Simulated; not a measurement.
# Ba2H3: what a guessed cell relaxes into

Where does this trial cell of Ba2H3 go when cell and atoms are let free?

Program: an electronic-structure code. Level of theory: DFT PBE, scalar-relativistic, plane waves, PAW. These are calculated values, not measurements.

## Step 1: The structure to begin with

The structure is hexagonal, space group P6/mmm (No. 191). Conventional cell: a = 4.992 Å, b = 4.992 Å, c = 3.685 Å, α = 90.00°, β = 90.00°, γ = 120.00°. Around Ba (site symmetry -6m2) lie 2 H at 1.84 Å. H (site symmetry -6m2) has 2 Ba at 1.84 Å as nearest neighbours. H (site symmetry 6/mmm) is surrounded by 6 H at 2.88 Å.

As a file:

```xyz
5
Lattice="4.9915 0.0000 0.0000 -2.4958 4.3228 0.0000 0.0000 0.0000 3.6852" Properties=species:S:1:pos:R:3 pbc="T T T"
Ba    0.0000    2.8818    1.8426
Ba    2.4958    1.4409    1.8426
H     0.0000    2.8818    0.0000
H     2.4958    1.4409    0.0000
H     0.0000    0.0000    0.0000
```

Recipe of the guess: random cell by space group and Wyckoff sites (P6/mmm, No. 191). The dimensions are guesses.

## Step 2: Probe: one point on a coarse mesh

The input, input.yaml:

```yaml
crystal:
  lattice:
    - [4.99150916, 0.0, 0.0]
    - [-2.49575458, 4.32277373, 0.0]
    - [0.0, 0.0, 3.68517193]
  atoms:
    - { symbol: Ba, position: [0.33333333, 0.66666667, 0.5] }
    - { symbol: Ba, position: [0.66666667, 0.33333333, 0.5] }
    - { symbol: H, position: [0.33333333, 0.66666667, 0.0] }
    - { symbol: H, position: [0.66666667, 0.33333333, 0.0] }
    - { symbol: H, position: [0.0, 0.0, 0.0] }
basis:
  ecutwfc: 420
kpoints:
  mp_grid: { grid: [6, 6, 6] }
hamiltonian:
  xc: pbe
scf:
  occupations: { method: gaussian, width: 0.1 }
  lower_state_search: "off"
output:
  forces: true
  stress: true
  eigenvalues: true
```

Command:

```console
dft run input.yaml --threads 1 --pin off --max-ram 2048MiB --backend cpu --events-out ev --progress --plain --runs-dir out
```

The log of the run, shortened:

```text
[...]
SCF converged after 7 iterations
Free energy (F): -11939.024931 eV
[...]
E sigma→0 (E₀):  -11939.018114 eV
Entropy (-TS):   -0.013634 eV (-2.727 meV/atom)
Fermi energy:    10.219347 eV
[...]
--- Forces (eV/Å), atoms counted from 1 ---
  atom   1  Ba     0.00000000     0.00000000    -0.00000000
  atom   2  Ba     0.00000000    -0.00000000     0.00000000
  atom   3  H      0.00000000     0.00000000     0.00000000
  atom   4  H     -0.00000000    -0.00000000    -0.00000000
  atom   5  H     -0.00000000     0.00000000     0.00000000
[...]
--- Stress (GPa, compression-positive) ---
       16.755331       0.000000      -0.000000
        0.000000      16.755331      -0.000000
       -0.000000      -0.000000      50.461030
  P = ⅓ Tr σ = 27.9906 GPa (279.906 kbar)
--- Band table (eV; the first three rows and the last of 28) ---
  k-point 0: bands = ["-19.1197", "-17.3083", "-5.5441", "-5.5441", "-3.4549", "-2.0883", "-2.0504", "-2.0504", "3.7662", "5.9411", "6.6004", "12.6380", "12.6380", "12.9285", "12.9285", "13.7583", "14.6198"]
[...]
```

Run time: 3.6 s. Hardware: 1 thread of Arm Neoverse V1, shared host; peak memory 0.33 GiB.

From the probe: pressure 28.0 GPa, largest force 0.00 eV/Å, gap on this mesh none (metal). A cheap, loose relaxation comes first.

## Step 3: Coarse relaxation

Edit input.yaml of step 2 so:

```diff
@@ -24 +24,6 @@
   eigenvalues: true
+relax:
+  adjacent_minimum: "off"
+  f_tol: 0.04
+  max_steps: 70
+  cell: { stress_tol: 0.4 }
```

Command:

```console
dft run input.yaml --threads 1 --pin off --max-ram 2048MiB --backend cpu --events-out ev --progress --plain --runs-dir out
```

The log of the run:

```text
Warning: RAYON_NUM_THREADS=1 ignored (pool sized by the plan → 1); use --threads N
Engine: dft, aarch64-unknown-linux-gnu
Pseudopotentials: kind: paw
Pseudopotential: Ba, paw, valence charge 10, recommended cutoff 420 eV (normal), Ba.paw
Pseudopotential: H, paw, valence charge 1, recommended cutoff 420 eV (normal), H.paw
Functional definition: PBE
  parameter kappa = 0.804
  parameter beta = 0.06672455060314922
  exchange = pbe_x(kappa = kappa, mu = beta*pi^2/3)
  correlation = pbe_c(beta = beta)
Crystal: 5 atoms, lattice volume = 79.516 Å³
Basis set: ecut = 420 eV, 1555 PW (Γ), exchange–correlation on 72×72×50 points (8 copies of the dense FFT grid, shifted against one another)
Bands: 17, of which v1, the nominal top of the filled ones, is band 12 counted from 1 (11 counted from 0)
Symmetry: 24 space group operations
Space group: P6/mmm (ITA 191), of the structure as read, at distance tolerance 4.3e-5 Å
k-points: 28 of 216
Non-local potential: Ba, projectors of the file, l = 0: 3, l = 1: 2, l = 2: 2, l = 3: 2
Non-local potential: H, projectors of the file, l = 0: 2, l = 1: 1
PAW form: soft (Blöchl's): semilocal exchange-correlation on the pseudo side does not see the compensation charge
PAW one-centre angular grid: Ba, 194 points (default); XC on 64 Gauss nodes
PAW one-centre angular grid: H, 110 points (default); XC on 64 Gauss nodes
Initial density: superposition of atomic densities (neutral atoms: chi_scale 0, normalization atom), corrected by the library's trained network
Initial wavefunctions: pseudopotential atomic-orbital guess
Functional: x = pbe(κ = 0.804, μ = 0.2195149727645171), c = pbe(β = 0.06672455060314922)
SCF iter   1: F=—  HF=-11939.042245 eV  |F-HF|=—  |Δ(HF+E_count)|=         —  Δρ=9.06e-3  dr2=1.34e-1  ethr=1.77e-3  ⟨swp⟩=9.0  Hψ=3476  notcnv=0
preconditioner: auto → none  [metal: Δε(μ)=0.035 eV  Ē_g=11.753 eV  σ=0.100 eV  W_gap=0.19  n_scr=8 (ndim 8)  ℏωp=18.2 eV  f_vac=0.000  D(μ)=2.67/eV (n_scr^D=20)  sad-step TF]
SCF iter   2: F=—  HF=-11939.028293 eV  |F-HF|=—  |Δ(HF+E_count)|=   1.40e-2  Δρ=5.65e-3  dr2=5.15e-2  ethr=5.85e-4  ⟨swp⟩=2.0  Hψ=807  notcnv=0  defer=29
SCF iter   3: F=—  HF=-11939.024844 eV  |F-HF|=—  |Δ(HF+E_count)|=   3.45e-3  Δρ=1.04e-3  dr2=1.06e-3  ethr=2.24e-4  ⟨swp⟩=2.8  Hψ=806  notcnv=0  defer=29
SCF iter   4: F=—  HF=-11939.025119 eV  |F-HF|=—  |Δ(HF+E_count)|=   2.76e-4  Δρ=7.16e-4  dr2=5.45e-4  ethr=4.60e-6  ⟨swp⟩=2.2  Hψ=799  notcnv=0  defer=29
SCF iter   5: F=—  HF=-11939.024955 eV  |F-HF|=—  |Δ(HF+E_count)|=   1.64e-4  Δρ=8.26e-5  dr2=3.88e-6  ethr=2.37e-6  ⟨swp⟩=2.8  Hψ=718  notcnv=0  defer=29
SCF iter   6: F=—  HF=-11939.024930 eV  |F-HF|=—  |Δ(HF+E_count)|=   2.48e-5  Δρ=1.17e-5  dr2=5.71e-8  ethr=4.35e-10  ⟨swp⟩=8.6  Hψ=3131  notcnv=0
SCF iter   7: F=-11939.024931 eV  HF=-11939.024931 eV  |F-HF|=4.00e-11  |Δ(HF+E_count)|=   4.05e-8  Δρ=1.72e-6  dr2=1.70e-9  ethr=2.48e-10  ⟨swp⟩=2.7  Hψ=1482  notcnv=0
SCF 1 converged in 7 iterations: F = -11939.024931 eV  dr2 = 1.70e-9
relax step   1: F+E_penalty+E_count = -11939.02493053 eV  Δ(F+E_penalty+E_count) = +0.000e0 eV  max|allowed force component| = 8.142e-17 eV/Å  Δτ_max = 0.0000 Å  P = +27.991 GPa  Ω = 79.516 Å³  (7 SCF iters, dr2 threshold 1.00e-7 eV, accepted)
Crystal: 5 atoms, lattice volume = 86.330 Å³
Basis set: ecut = 420 eV, 1711 PW (Γ), exchange–correlation on 72×72×50 points (8 copies of the dense FFT grid, shifted against one another)
Initial density: handed on by an earlier stage of this run
Initial wavefunctions: those handed on with the density
iter 1 solved again at ethr=4.34e-4 eV; its pass at ethr=3.10e-3 eV (dr2=9.99e-2 eV) is discarded
SCF iter   1: F=—  HF=-11940.359192 eV  |F-HF|=—  |Δ(HF+E_count)|=         —  Δρ=9.23e-3  dr2=1.06e-1  ethr=4.34e-4  ⟨swp⟩=1.7  Hψ=3690  notcnv=0
preconditioner: auto → Resta (q_TF=auto, 2.189 Å⁻¹)  ε∞=3.3  [insulator: Δε(μ)=0.100 eV  Ē_g=11.540 eV  σ=0.100 eV  W_gap=0.52  n_scr=20 (ndim 8)  ℏωp=17.4 eV  f_vac=0.000  D(μ)=2.94/eV (n_scr^D=26)  ε∞_Penn≈3.3]
SCF iter   2: F=—  HF=-11940.329208 eV  |F-HF|=—  |Δ(HF+E_count)|=   3.00e-2  Δρ=3.26e-3  dr2=1.32e-2  ethr=4.34e-4  ⟨swp⟩=2.2  Hψ=666  notcnv=0
preconditioner: auto → Kerker (q_TF=auto, 2.189 Å⁻¹)  [metal: Δε(μ)=0.017 eV  Ē_g=11.534 eV  σ=0.100 eV  W_gap=0.10  n_scr=20 (ndim 8)  ℏωp=17.4 eV  f_vac=0.000  D(μ)=3.67/eV (n_scr^D=26)]
SCF iter   3: F=—  HF=-11940.326222 eV  |F-HF|=—  |Δ(HF+E_count)|=   2.99e-3  Δρ=1.25e-3  dr2=1.23e-3  ethr=5.76e-5  ⟨swp⟩=2.1  Hψ=830  notcnv=0  defer=3
SCF iter   4: F=—  HF=-11940.326333 eV  |F-HF|=—  |Δ(HF+E_count)|=   1.11e-4  Δρ=4.85e-4  dr2=3.58e-4  ethr=5.34e-6  ⟨swp⟩=2.8  Hψ=873  notcnv=0  defer=3
SCF iter   5: F=—  HF=-11940.326228 eV  |F-HF|=—  |Δ(HF+E_count)|=   1.06e-4  Δρ=1.15e-4  dr2=2.60e-5  ethr=1.56e-6  ⟨swp⟩=2.0  Hψ=531  notcnv=0  defer=3
SCF iter   6: F=—  HF=-11940.326227 eV  |F-HF|=—  |Δ(HF+E_count)|=   3.02e-7  Δρ=2.41e-5  dr2=6.25e-7  ethr=1.13e-7  ⟨swp⟩=2.4  Hψ=799  notcnv=0  defer=3
SCF iter   7: F=-11940.326227 eV  HF=-11940.326227 eV  |F-HF|=1.29e-8  |Δ(HF+E_count)|=   2.97e-8  Δρ=8.47e-6  dr2=7.82e-8  ethr=2.17e-9  ⟨swp⟩=8.8  Hψ=2827  notcnv=0
SCF 2 converged in 7 iterations: F = -11940.326227 eV  dr2 = 7.82e-8
relax step   2: F+E_penalty+E_count = -11940.32622722 eV  Δ(F+E_penalty+E_count) = -1.301e0 eV  max|allowed force component| = 7.772e-17 eV/Å  Δτ_max = 0.0000 Å  P = +20.607 GPa  Ω = 86.330 Å³  energy of the carried Pulay correction = -3.423e-3 eV  (7 SCF iters, dr2 threshold 5.00e-7 eV, accepted)
Crystal: 5 atoms, lattice volume = 94.282 Å³
Basis set: ecut = 420 eV, 1807 PW (Γ), exchange–correlation on 72×72×50 points (8 copies of the dense FFT grid, shifted against one another)
iter 1 solved again at ethr=1.40e-4 eV; its pass at ethr=3.10e-3 eV (dr2=3.21e-2 eV) is discarded
SCF iter   1: F=—  HF=-11941.415463 eV  |F-HF|=—  |Δ(HF+E_count)|=         —  Δρ=5.52e-3  dr2=3.35e-2  ethr=1.40e-4  ⟨swp⟩=2.0  Hψ=4108  notcnv=0
preconditioner: auto → Kerker (q_TF=auto, 2.157 Å⁻¹)  [metal: Δε(μ)=0.076 eV  Ē_g=11.365 eV  σ=0.100 eV  W_gap=0.39  n_scr=20 (ndim 8)  ℏωp=16.7 eV  f_vac=0.000  D(μ)=3.21/eV (n_scr^D=26)]
SCF iter   2: F=—  HF=-11941.412690 eV  |F-HF|=—  |Δ(HF+E_count)|=   2.77e-3  Δρ=3.38e-3  dr2=1.39e-2  ethr=1.40e-4  ⟨swp⟩=1.0  Hψ=477  notcnv=0
SCF iter   3: F=—  HF=-11941.412414 eV  |F-HF|=—  |Δ(HF+E_count)|=   2.76e-4  Δρ=8.06e-4  dr2=9.52e-4  ethr=6.03e-5  ⟨swp⟩=2.9  Hψ=844  notcnv=0
SCF iter   4: F=—  HF=-11941.412455 eV  |F-HF|=—  |Δ(HF+E_count)|=   4.13e-5  Δρ=2.47e-4  dr2=1.28e-4  ethr=4.14e-6  ⟨swp⟩=2.5  Hψ=849  notcnv=0
SCF iter   5: F=—  HF=-11941.412443 eV  |F-HF|=—  |Δ(HF+E_count)|=   1.23e-5  Δρ=8.12e-5  dr2=1.11e-5  ethr=5.55e-7  ⟨swp⟩=2.3  Hψ=709  notcnv=0
SCF iter   6: F=—  HF=-11941.412443 eV  |F-HF|=—  |Δ(HF+E_count)|=   5.67e-7  Δρ=2.11e-5  dr2=7.52e-7  ethr=4.83e-8  ⟨swp⟩=2.7  Hψ=798  notcnv=0
SCF iter   7: F=-11941.412444 eV  HF=-11941.412444 eV  |F-HF|=6.32e-9  |Δ(HF+E_count)|=   3.10e-7  Δρ=5.15e-6  dr2=4.20e-8  ethr=2.17e-9  ⟨swp⟩=8.2  Hψ=2995  notcnv=0
SCF 3 converged in 7 iterations: F = -11941.412444 eV  dr2 = 4.20e-8
relax step   3: F+E_penalty+E_count = -11941.41244374 eV  Δ(F+E_penalty+E_count) = -1.086e0 eV  max|allowed force component| = 9.993e-17 eV/Å  Δτ_max = 0.0000 Å  P = +15.945 GPa  Ω = 94.282 Å³  energy of the carried Pulay correction = -7.090e-3 eV  (7 SCF iters, dr2 threshold 5.00e-7 eV, accepted)
[... from here on, the SCF cycles and remarks between the steps are left out ...]
relax step   4: F+E_penalty+E_count = -11942.20246825 eV  Δ(F+E_penalty+E_count) = -7.900e-1 eV  max|allowed force component| = 5.002e-17 eV/Å  Δτ_max = 0.0000 Å  P = +11.241 GPa  Ω = 102.059 Å³  energy of the carried Pulay correction = -1.035e-2 eV  (7 SCF iters, dr2 threshold 5.00e-7 eV, accepted)
relax step   5: F+E_penalty+E_count = -11942.87732885 eV  Δ(F+E_penalty+E_count) = -6.749e-1 eV  max|allowed force component| = 5.736e-17 eV/Å  Δτ_max = 0.0000 Å  P = +6.563 GPa  Ω = 114.025 Å³  energy of the carried Pulay correction = -1.492e-2 eV  (8 SCF iters, dr2 threshold 5.00e-7 eV, accepted)
relax step   6: F+E_penalty+E_count = -11943.29098549 eV  Δ(F+E_penalty+E_count) = -4.137e-1 eV  max|allowed force component| = 1.852e-17 eV/Å  Δτ_max = 0.0000 Å  P = +3.149 GPa  Ω = 128.557 Å³  energy of the carried Pulay correction = -1.982e-2 eV  (8 SCF iters, dr2 threshold 5.00e-7 eV, accepted)
relax step   7: F+E_penalty+E_count = -11943.49050531 eV  Δ(F+E_penalty+E_count) = -1.995e-1 eV  max|allowed force component| = 1.364e-17 eV/Å  Δτ_max = 0.0000 Å  P = +1.570 GPa  Ω = 141.840 Å³  energy of the carried Pulay correction = -2.380e-2 eV  (8 SCF iters, dr2 threshold 5.00e-7 eV, accepted)
relax step   8: F+E_penalty+E_count = -11943.58882242 eV  Δ(F+E_penalty+E_count) = -9.832e-2 eV  max|allowed force component| = 1.388e-17 eV/Å  Δτ_max = 0.0000 Å  P = +0.828 GPa  Ω = 154.606 Å³  energy of the carried Pulay correction = -2.726e-2 eV  (8 SCF iters, dr2 threshold 5.00e-7 eV, accepted)
relax step   9: F+E_penalty+E_count = -11943.62281720 eV  Δ(F+E_penalty+E_count) = -3.399e-2 eV  max|allowed force component| = 4.277e-18 eV/Å  Δτ_max = 0.0000 Å  P = -0.149 GPa  Ω = 169.443 Å³  energy of the carried Pulay correction = -3.085e-2 eV  (8 SCF iters, dr2 threshold 5.00e-7 eV, accepted)
relax step  10: F+E_penalty+E_count = -11943.62424465 eV  Δ(F+E_penalty+E_count) = -1.427e-3 eV  max|allowed force component| = 4.631e-18 eV/Å  Δτ_max = 0.0000 Å  P = -0.016 GPa  Ω = 169.359 Å³  energy of the carried Pulay correction = -3.084e-2 eV  (4 SCF iters, dr2 threshold 5.00e-7 eV, accepted)
relax step  11: F+E_penalty+E_count = -11943.93660517 eV  Δ(F+E_penalty+E_count) = -3.124e-1 eV  max|allowed force component| = 1.843e-18 eV/Å  Δτ_max = 0.0000 Å  P = +1.347 GPa  Ω = 169.359 Å³  stress off target by 1.47e0 GPa  SCF on the basis re-selected at this cell (its energy is not comparable with the rows above)  (7 SCF iters)
relax step  12: F+E_penalty+E_count = -11944.03771351 eV  Δ(F+E_penalty+E_count) = -1.011e-1 eV  max|allowed force component| = 9.255e-18 eV/Å  Δτ_max = 0.0000 Å  P = +0.707 GPa  Ω = 184.305 Å³  energy of the carried Pulay correction = -3.715e-3 eV  (8 SCF iters, dr2 threshold 5.00e-7 eV, accepted)
relax step  13: F+E_penalty+E_count = -11944.08556832 eV  Δ(F+E_penalty+E_count) = -4.785e-2 eV  max|allowed force component| = 1.110e-17 eV/Å  Δτ_max = 0.0000 Å  P = +0.312 GPa  Ω = 199.170 Å³  energy of the carried Pulay correction = -8.816e-3 eV  (8 SCF iters, dr2 threshold 5.00e-7 eV, accepted)
relax step  14: F+E_penalty+E_count = -11944.09278371 eV  Δ(F+E_penalty+E_count) = -7.215e-3 eV  max|allowed force component| = 2.266e-17 eV/Å  Δτ_max = 0.0000 Å  P = +0.032 GPa  Ω = 209.597 Å³  energy of the carried Pulay correction = -1.304e-2 eV  (10 SCF iters, accepted)
Basis set: ecut = 420 eV, 4101 PW (Γ), exchange–correlation on 96×96×64 points (8 copies of the dense FFT grid, shifted against one another)
iter 1 solved again at ethr=2.60e-6 eV; its pass at ethr=3.10e-3 eV (dr2=5.99e-4 eV) is discarded
SCF iter   1: F=—  HF=-11944.099759 eV  |F-HF|=—  |Δ(HF+E_count)|=         —  Δρ=4.64e-4  dr2=7.07e-5  ethr=2.60e-6  ⟨swp⟩=3.4  Hψ=4661  notcnv=0
preconditioner: auto → Kerker (q_TF=auto, 1.888 Å⁻¹)  [metal: Δε(μ)=0.024 eV  Ē_g=2.885 eV  σ=0.100 eV  W_gap=0.14  n_scr=26 (ndim 8)  ℏωp=6.8 eV  f_vac=0.000  D(μ)=5.16/eV (n_scr^D=32)]
SCF iter   2: F=—  HF=-11944.105100 eV  |F-HF|=—  |Δ(HF+E_count)|=   5.34e-3  Δρ=2.31e-4  dr2=1.10e-5  ethr=3.07e-7  ⟨swp⟩=2.0  Hψ=578  notcnv=0
SCF iter   3: F=—  HF=-11944.106622 eV  |F-HF|=—  |Δ(HF+E_count)|=   1.52e-3  Δρ=9.53e-5  dr2=1.71e-6  ethr=4.79e-8  ⟨swp⟩=2.0  Hψ=578  notcnv=0
SCF iter   4: F=—  HF=-11944.106963 eV  |F-HF|=—  |Δ(HF+E_count)|=   3.41e-4  Δρ=4.79e-6  dr2=2.14e-8  ethr=7.42e-9  ⟨swp⟩=2.3  Hψ=672  notcnv=0
SCF iter   5: F=—  HF=-11944.106963 eV  |F-HF|=—  |Δ(HF+E_count)|=   1.20e-7  Δρ=1.28e-6  dr2=1.04e-8  ethr=1.39e-11  ⟨swp⟩=7.5  Hψ=2563  notcnv=0
SCF iter   6: F=-11944.106963 eV  HF=-11944.106963 eV  |F-HF|=1.26e-9  |Δ(HF+E_count)|=   7.82e-9  Δρ=2.44e-7  dr2=2.94e-10  ethr=1.39e-11  ⟨swp⟩=3.1  Hψ=1746  notcnv=0
SCF 15 converged in 6 iterations: F = -11944.106963 eV  dr2 = 2.94e-10
relax step  15: F+E_penalty+E_count = -11944.10696273 eV  Δ(F+E_penalty+E_count) = -1.418e-2 eV  max|allowed force component| = 1.157e-17 eV/Å  Δτ_max = 0.0000 Å  P = +0.045 GPa  Ω = 209.597 Å³  stress off target by 6.97e-2 GPa  SCF on the basis re-selected at this cell (its energy is not comparable with the rows above)  (6 SCF iters)
basis re-selected at this cell: Δ(F+E_penalty+E_count) = -1.418e-2 eV, ΔP = +0.013 GPa vs the last step (what re-selecting the basis moved, of the pressure what is left beyond the Pulay correction that the steps carried, after the strain that the cell walked since its last selection, with what the two solves' SCF thresholds leave and, on support functions, any second-order correction that the steps lacked; it is no measure of the basis error at this ecutwfc). The dense FFT grid was sized anew with the basis: this SCF ran on 48×48×32 points, the steps before it on 45×45×32, so part of this shift can come from that change (see relax.cell in the input reference). This SCF's stress stands 6.97e-2 GPa from its target on what of the cell is left free (relax.cell.stress_tol is 4.00e-1 GPa) and its largest allowed force component is 1.16e-17 eV/Å (relax.f_tol is 4.00e-2 eV/Å): within both
SCF converged after 6 iterations
Free energy (F): -11944.106963 eV
Harris-Foulkes:  -11944.106963 eV  (|F-HF|=1.26e-9)
Internal energy: -11944.081204 eV  (E = F + TS)
E sigma→0 (E₀):  -11944.094083 eV
Entropy (-TS):   -0.025759 eV (-5.152 meV/atom)
Fermi energy:    2.327530 eV
--- Per-component energies (eV) ---
  E_band       = -249.397052
  E_kinetic    = 372.303136
  E_local      = -1124.543453  (includes V_loc(G=0)·N_el)
  E_nonlocal   = 118.086232
  E_hartree    = 379.380523
  E_xc         = -359.299244
  E_vxc        = -300.780900  (∫ρ·V_xc dr)
  E_paw        = -10453.021776  (= ΣΔE_a)
  E_vpaw       = -73.219704  (= ΣTr[D̂ρ^β])
  E_aug_tail   = -0.003352  (compensation charges beyond the density's cutoff)
  E_ewald      = -876.983270
  E_smearing   = -0.025759  (= −TS)
  E_closure    = 0.000000  (closes the sum)
  Σ components = -11944.106963   (vs F -11944.106963, Δ=0.00e0)
--- Forces (eV/Å), atoms counted from 1 ---
  atom   1  Ba    -0.00000000     0.00000000     0.00000000
  atom   2  Ba    -0.00000000    -0.00000000     0.00000000
  atom   3  H      0.00000000    -0.00000000     0.00000000
  atom   4  H     -0.00000000     0.00000000     0.00000000
  atom   5  H      0.00000000    -0.00000000     0.00000000
  max |Σ_I F_I| component: 3.47e-17 eV/Å
--- Stress (GPa, compression-positive) ---
        0.069698       0.000000      -0.000000
       -0.000000       0.069698       0.000000
       -0.000000       0.000000      -0.004395
  P = ⅓ Tr σ = 0.0450 GPa (0.450 kbar)
--- Band table (eV; the first three rows and the last of 28) ---
  k-point 0: bands = ["-26.9666", "-26.9099", "-12.4360", "-12.4360", "-12.1018", "-12.1018", "-11.8147", "-11.7386", "-1.4033", "-0.7958", "0.8376", "2.6513", "3.4294", "3.4294", "3.5346", "3.5346", "4.6470"]
  k-point 1: bands = ["-26.9645", "-26.9078", "-12.4328", "-12.4328", "-12.0995", "-12.0995", "-11.8800", "-11.7998", "-1.0226", "-0.4014", "0.9789", "2.5624", "3.4929", "3.4929", "3.5062", "3.5062", "4.2166"]
  k-point 2: bands = ["-26.9603", "-26.9038", "-12.4263", "-12.4263", "-12.0947", "-12.0947", "-12.0054", "-11.9175", "-0.1095", "0.5594", "1.3716", "2.2492", "3.2697", "3.2697", "3.7098", "3.7098", "3.9049"]
  k-point 27: bands = ["-26.9301", "-26.9301", "-12.4609", "-12.2602", "-12.2602", "-12.0509", "-12.0202", "-12.0202", "0.8734", "0.8734", "1.4247", "2.7619", "2.9059", "2.9059", "3.2551", "3.6941", "3.6941"]
--- Relaxed structure (13 steps of the walk, 13 accepted, 2 SCFs on fresh bases) ---
  F+E_penalty+E_count = -11944.10696273 eV   max|allowed force component| = 1.157e-17 eV/Å   (the final SCF, on the basis selected at the relaxed cell)
  cell:  # Å, volume = 209.5969 Å³
    - [7.121485070854346, 2.3846082266410607e-33, -6.665513203708032e-17]
    - [-3.560742535427173, 6.167386984031487, 3.332756601854016e-17]
    - [-4.921069237059955e-17, 3.5760723650201057e-34, 4.772139078531979]
  atoms:
    - { symbol: Ba, position: [0.3333333333333333, 0.6666666666666666, 0.5] }
    - { symbol: Ba, position: [0.6666666666666666, 0.3333333333333333, 0.5] }
    - { symbol: H, position: [0.3333333333333333, 0.6666666666666666, 2.6329461828148985e-35] }
    - { symbol: H, position: [0.6666666666666666, 0.3333333333333333, 0.0] }
    - { symbol: H, position: [6.3511662658039615e-34, -4.251108822298543e-35, 1.1869459682199748e-66] }
```

Run time: 62 s. Hardware: 1 thread of Arm Neoverse V1, shared host; peak memory 0.44 GiB.

Relaxation path:

```
step  energy from step 1 (eV/cell)  largest force component (eV/Å)  pressure (GPa)  volume (Å³)
   1                        0.0000                          0.0000           27.99        79.52
   2                       -1.3013                          0.0000           20.61        86.33
   3                       -2.3875                          0.0000           15.94        94.28
   4                       -3.1775                          0.0000           11.24       102.06
   5                       -3.8524                          0.0000            6.56       114.03
   6                       -4.2661                          0.0000            3.15       128.56
   7                       -4.4656                          0.0000            1.57       141.84
   8                       -4.5639                          0.0000            0.83       154.61
   9                       -4.5979                          0.0000           -0.15       169.44
  10                       -4.5993                          0.0000           -0.02       169.36
  11                       -4.9117                          0.0000            1.35       169.36
  12                       -5.0128                          0.0000            0.71       184.31
  13                       -5.0606                          0.0000            0.31       199.17
  14                       -5.0679                          0.0000            0.03       209.60
  15                       -5.0820                          0.0000            0.04       209.60
```

Step 1 is the start. Steps 11, 15 each repeat the geometry before them on a plane-wave basis chosen anew, so the energy can jump there without any move.

|  | before | after | change |
| --- | --- | --- | --- |
| a (Å) | 4.992 | 7.121 | +42.7 % |
| b (Å) | 4.992 | 7.121 | +42.7 % |
| c (Å) | 3.685 | 4.772 | +29.5 % |
| volume (Å³/atom) | 15.90 | 41.92 | +163.6 % |
| shortest distance (Å) | 1.843 | 2.386 | +29.5 % |
| space group (0.01 Å) | P6/mmm | P6/mmm | same |

The run keeps the 24 symmetry operations of the start, so it could not have lowered the symmetry.

[end of part 1 of 2]
